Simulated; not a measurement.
# V2H3: a trial structure relaxed, part 2 of 2

Aim: relax V2H3 from this start, A-type sesquioxide type (P-3m1, No. 164), and see where it ends.

DFT PBE, scalar-relativistic, plane waves, PAW. The steps go on from the part before.

## (4) The relaxation

The input, input.yaml:

```yaml
crystal:
  lattice:
    - [2.8373841762, 0.0, 0.0]
    - [-1.4186920881, 2.4572467769, 0.0]
    - [0.0, 0.0, 4.8950145995]
  atoms:
    - { symbol: V, position: [0.3333333333, 0.6666666667, 0.2346422324], spin: 0.2 }
    - { symbol: V, position: [0.6666666667, 0.3333333333, 0.7653577676], spin: 0.2 }
    - { symbol: H, position: [0.0, 0.0, 0.0] }
    - { symbol: H, position: [0.3333333333, 0.6666666667, 0.6138268499] }
    - { symbol: H, position: [0.6666666667, 0.3333333333, 0.3861731501] }
basis:
  ecutwfc: 420
kpoints:
  mp_grid: { grid: [18, 18, 8] }
hamiltonian:
  xc: pbe
scf:
  occupations: { method: gaussian, width: 0.1 }
output:
  forces: true
  stress: true
  eigenvalues: true
  populations: true
magnetization:
  spin_polarized: true
relax:
  adjacent_minimum: "off"
  f_tol: 0.01
  max_steps: 80
  cell: { stress_tol: 0.05 }
```

The run is started by

```bash
> dft run input.yaml --threads 1 --pin off --max-ram 2560MiB --backend cpu --events-out ev --progress --plain --runs-dir out
```

Standard output, shortened:

```text
Warning: RAYON_NUM_THREADS=1 ignored (pool sized by the plan → 1); use --threads N
[...]
Pseudopotentials: kind: paw
Pseudopotential: V, paw, valence charge 13, recommended cutoff 420 eV (normal), V.paw
Pseudopotential: H, paw, valence charge 1, recommended cutoff 420 eV (normal), H.paw
Functional definition: PBE
[...]
Crystal: 5 atoms, lattice volume = 34.129 Å³
Basis set: ecut = 420 eV, 665 PW (Γ), exchange–correlation on 40×40×72 points (8 copies of the dense FFT grid, shifted against one another)
Bands: 20, of which v1, the nominal top of the filled ones, is band 15 counted from 1 (14 counted from 0)
Symmetry: 12 space group operations
Space group: P-3m1 (ITA 164), of the structure as read, at distance tolerance 3.2e-5 Å
Magnetic group: BNS 164.85 (UNI 1315), of the structure as read, at distance tolerance 3.2e-5 Å
k-points: 266 of 2592
[...]
Starting moments: Σ|m| = 0.4 μB on 2 of 5 sites
[...]
WARN: the starting moments were not kept: the SCF closed with an absolute magnetisation of 2.2e-5 μB, where they sum to 0.4 μB in size (2 sites). That is at most 0.1 of that sum. Measured as dr2_m measures the in/out step, that magnetisation stands 1.6e-10 eV from none, at or under the [...]
--- Relaxed structure (4 steps of the walk, 4 accepted, 1 SCFs on fresh bases) ---
  F+E_penalty+E_count = -5873.31773177 eV   max|allowed force component| = 7.314e-5 eV/Å   (the final SCF, on the basis selected at the relaxed cell)
  cell:  # Å, volume = 34.0536 Å³
    - [2.830726058770914, 0.0, 3.118787006875753e-20]
    - [-1.415363029385457, 2.4514806780502134, -1.5593935034379444e-20]
    - [5.380486738241672e-20, -1.1625567598299246e-33, 4.907228035218696]
  atoms:
    - { symbol: V, position: [0.3333333333333333, 0.6666666666666666, 0.2346643593134369] }
    - { symbol: V, position: [0.6666666666666666, 0.3333333333333333, 0.7653356406865628] }
    - { symbol: H, position: [-1.3431932544714888e-35, 4.963911817549475e-35, -3.322366513256927e-21] }
    - { symbol: H, position: [0.3333333333333333, 0.6666666666666666, 0.6133626651253725] }
    - { symbol: H, position: [0.6666666666666666, 0.3333333333333333, 0.3866373348746273] }
--- Löwdin populations: 5 sites ---
  site symbol       q [e]    m [muB]
     0      V     12.5600    -0.0000
     1      V     12.5600    -0.0000
     2      H      1.1811     0.0000
     3      H      1.2213     0.0000
     4      H      1.2213     0.0000
  spilling = 0.008835 (of n_electrons = 29.000000)
```

It took 2.5 min on 1 thread of Intel Xeon Platinum 8259CL at 2.50GHz (Skylake/Cascade Lake), shared host; peak memory 0.6 GiB.

The steps of the relaxation:

| step | E - E(step 1) (eV/cell) | largest force component (eV/Å) | pressure (GPa) | volume (Å³) |
| --- | --- | --- | --- | --- |
| 1 | 0.0000 | 0.0186 | -0.42 | 34.13 |
| 2 | -0.0005 | 0.0217 | 0.06 | 34.04 |
| 3 | -0.0005 | 0.0026 | 0.04 | 34.05 |
| 4 | -0.0005 | 0.0001 | 0.00 | 34.05 |
| 5 | -0.0004 | 0.0001 | 0.00 | 34.05 |

Step 1 is the start. Step 5 repeats the geometry before it on a plane-wave basis chosen anew for that cell, so its energy need not be comparable with the rows above.

|  | before | after | change |
| --- | --- | --- | --- |
| a (Å) | 2.837 | 2.831 | -0.2 % |
| b (Å) | 2.837 | 2.831 | -0.2 % |
| c (Å) | 4.895 | 4.907 | +0.2 % |
| volume (Å³/atom) | 6.83 | 6.81 | -0.2 % |
| shortest distance (Å) | 1.798 | 1.796 | -0.1 % |
| space group (0.01 Å) | P-3m1 | P-3m1 | same |

The run keeps the 12 symmetry operations of the start, so it could not have lowered the symmetry.

Site by site:

```csv
atom,Löwdin electrons
V1,12.56
V2,12.56
H3,1.18
H4,1.22
H5,1.22
```

The Löwdin counts miss 0.26 of the 29 electrons, which the atomic orbitals do not span, so they are no charges.

## (5) Results

The summary covers parts 1 to 2. Changes of volume or cell count from the first structure of part 1.

Formation energies count from the elements, computed with the same settings in runs not shown here.

| quantity | value |
| --- | --- |
| cell | a = 2.831 Å, b = 2.831 Å, c = 4.907 Å, α = 90.00°, β = 90.00°, γ = 120.00° |
| space group | P-3m1 (No. 164) |
| volume | 6.81 Å³/atom |
| gap on the mesh | none (metal) |
| formation energy from the elements | -0.174 eV/atom |

What this shows: The space group stayed P-3m1, and from the first guess the volume went from 8.61 to 6.81 Å³/atom. With -0.17 eV/atom it lies under the elements, which doesn't yet make it stable against other compounds of them.
